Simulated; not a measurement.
# CH6AlNSi: rigid scan of one bond length, by script

How does the energy of CH6AlNSi change as one bond is stretched? A script is to give a rigid scan of one bond length; the system is CH6AlNSi. SMILES: [AlH2][N]1C[SiH2]1.

Computed with an electronic-structure code through its Python package. Level of theory: r2SCAN+D4/cc-pVDZ.

## Step 1: Starting point

Bond lengths: Al1–N2 1.863 Å, N2–C3 1.447 Å, N2–Si4 1.823 Å, C3–Si4 1.840 Å, Al1–H5 1.640 Å, Al1–H6 1.639 Å, C3–H7 1.152 Å, C3–H8 1.050 Å, Si4–H9 1.500 Å, Si4–H10 1.411 Å. Angles (14 of 18 angles, heavy atoms first): Al1–N2–C3 112.4°, Al1–N2–Si4 109.2°, C3–N2–Si4 67.3°, N2–C3–Si4 66.1°, N2–Si4–C3 46.5°, N2–Al1–H5 121.7°, N2–Al1–H6 122.1°, N2–C3–H7 108.4°, N2–C3–H8 115.7°, Si4–C3–H7 111.5°, Si4–C3–H8 120.2°, N2–Si4–H9 110.5°, N2–Si4–H10 113.8°, C3–Si4–H9 109.9°.

No structure file is read: the coordinates are typed or built in the script.

## Step 2: The code

Contents of run_scan.py:

```python
"""Potential curve of CH6AlNSi along one bond."""

import dft
import matplotlib.pyplot as plt
import numpy as np

BASIS = "cc-pVDZ"
XC = "r2SCAN"
DISPERSION = "d4"

geometry_ang = [
    ("Al", (-0.2368, 1.7038, 0.1129)),
    ("N", (0.7873, 0.1768, 0.4118)),
    ("C", (-0.0101, -0.9441, 0.861)),
    ("Si", (0.4642, -1.0314, -0.9145)),
    ("H", (-0.2493, 2.4608, -1.3417)),
    ("H", (-1.2339, 2.3222, 1.2567)),
    ("H", (0.6541, -1.6258, 1.5105)),
    ("H", (-0.9984, -0.7197, 1.1338)),
    ("H", (-0.6804, -0.5789, -1.7711)),
    ("H", (1.5864, -1.815, -1.2566)),
]
molecule = dft.Crystal.molecule()
for symbol, xyz in geometry_ang:
    molecule = molecule.atom(symbol, xyz)

symbols = [site.symbol for site in molecule.cartesian_sites]
start = np.array([site.position_ang for site in molecule.cartesian_sites])
axis = (start[9] - start[3]) / np.linalg.norm(start[9] - start[3])
moving = [9]
lengths, energies = [1.242, 1.298, 1.354, 1.411, 1.467, 1.524, 1.58, 1.665], []
for length in lengths:
    xyz = start.copy()
    xyz[moving] += (length - np.linalg.norm(start[9] - start[3])) * axis
    point = dft.Crystal.molecule()
    for symbol, place in zip(symbols, xyz):
        point = point.atom(symbol, place.tolist())
    calc = (
        point.calculation()
        .basis(gaussian=BASIS)
        .functional(XC, dispersion=DISPERSION)
    )
    summary = calc.run().report
    energies.append(summary["free_energy_ev"])
    print(f"r = {length:6.3f} A  E = {energies[-1]:.5f} eV  <S^2> = {abs(summary['mean_field']['state']['spin_squared']):.3f}")

# quartic fit about the minimum
fit = np.polynomial.Polynomial.fit(lengths, np.array(energies) - min(energies), 4).convert()
roots = [r.real for r in fit.deriv().roots() if abs(r.imag) < 1e-9 and fit.deriv(2)(r.real) > 0]
r_e = min(roots, key=lambda r: abs(r - lengths[int(np.argmin(energies))]))
print(f"minimum of the fit at {r_e:.4f} A, force constant {fit.deriv(2)(r_e):.2f} eV/A^2")
plt.figure(figsize=(4.5, 3))
plt.plot(lengths, np.array(energies) - min(energies), "o-")
plt.xlabel("bond length (A)")
plt.ylabel("E - E(min) (eV)")
plt.tight_layout()
plt.savefig("scan.png", dpi=100)
```

## Step 3: The input behind the calls

The package turns the script's settings into the engine's input (first run):

```yaml
crystal:
  periodic: [false, false, false]
  atoms:
    - { symbol: Al, position_ang: [-0.2368, 1.7038, 0.1129] }
    - { symbol: "N", position_ang: [0.7873, 0.1768, 0.4118] }
    - { symbol: C, position_ang: [-0.0101, -0.9441, 0.861] }
    - { symbol: Si, position_ang: [0.4642, -1.0314, -0.9145] }
    - { symbol: H, position_ang: [-0.2493, 2.4608, -1.3417] }
    - { symbol: H, position_ang: [-1.2339, 2.3222, 1.2567] }
    - { symbol: H, position_ang: [0.6541, -1.6258, 1.5105] }
    - { symbol: H, position_ang: [-0.9984, -0.7197, 1.1338] }
    - { symbol: H, position_ang: [-0.6804, -0.5789, -1.7711] }
    - { symbol: H, position_ang: [1.4521212119028124, -1.7212369823980072, -1.215665430932055] }
basis:
  gaussian:
    orbitals: cc-pVDZ
hamiltonian:
  xc: r2scan
  dispersion: d4
```

## Step 4: Running it

The run is started by

```sh
$ python run_scan.py
```

Standard output:

```text
r =  1.242 A  E = -17093.96981 eV  <S^2> = 0.000
r =  1.298 A  E = -17094.32372 eV  <S^2> = 0.000
r =  1.354 A  E = -17094.55372 eV  <S^2> = 0.000
r =  1.411 A  E = -17094.68647 eV  <S^2> = 0.000
r =  1.467 A  E = -17094.73772 eV  <S^2> = 0.000
r =  1.524 A  E = -17094.72627 eV  <S^2> = 0.000
r =  1.580 A  E = -17094.66608 eV  <S^2> = 0.000
r =  1.665 A  E = -17094.50609 eV  <S^2> = 0.000
minimum of the fit at 1.4835 A, force constant 18.21 eV/A^2
```

Run time: 48 s. Hardware: 1 thread of Arm Neoverse V1, shared host; peak memory 0.26 GiB.

## Step 5: What changed from run to run

The engine's inputs for some of the other runs:

Run 2, against run 1:

```diff
@@ -13 +13 @@
-    - { symbol: H, position_ang: [1.4521212119028124, -1.7212369823980072, -1.215665430932055] }
+    - { symbol: H, position_ang: [1.496665163486192, -1.7523407432790767, -1.2292445485908272] }
```

Run 3, against run 1:

```diff
@@ -13 +13 @@
-    - { symbol: H, position_ang: [1.4521212119028124, -1.7212369823980072, -1.215665430932055] }
+    - { symbol: H, position_ang: [1.5412091150695717, -1.7834445041601463, -1.2428236662495993] }
```

Run 6, against run 1:

```diff
@@ -13 +13 @@
-    - { symbol: H, position_ang: [1.4521212119028124, -1.7212369823980072, -1.215665430932055] }
+    - { symbol: H, position_ang: [1.6764318252334025, -1.8778666354062503, -1.2840459877137291] }
```

## Step 6: The runs side by side

One row for each of the 8 runs:

| run | distance (Å) | energy from run 5 (eV) | SCF cycles | CPU time (s) |
| --- | --- | --- | --- | --- |
| 1 | 1.24 | 0.7679 | 17 | 5.7 |
| 2 | 1.30 | 0.4140 | 17 | 5.8 |
| 3 | 1.35 | 0.1840 | 17 | 5.8 |
| 4 | 1.41 | 0.0512 | 17 | 5.8 |
| 5 | 1.47 | 0.0000 | 17 | 5.8 |
| 6 | 1.52 | 0.0114 | 17 | 5.8 |
| 7 | 1.58 | 0.0716 | 17 | 5.8 |
| 8 | 1.67 | 0.2316 | 17 | 5.8 |

## Step 7: What came out

| quantity | value |
| --- | --- |
| bond length at the fit's minimum | 1.4835 Å |
| runs compared | 8 |
| range of energy | 0.768 eV |
| lowest point, distance (Å) | 1.47 |

**Reading.** The curve has its lowest point inside the range, at 1.47. The ends stand 0.768 and 0.232 eV above it. The distance scanned is the script's pair 3, 9. What to keep in mind:
- The rest of the molecule is held rigid at a force-field or estimated start geometry, and the basis set is modest; single-reference methods fail as a bond breaks.
- The orbitals are restricted, so S² is zero by construction.
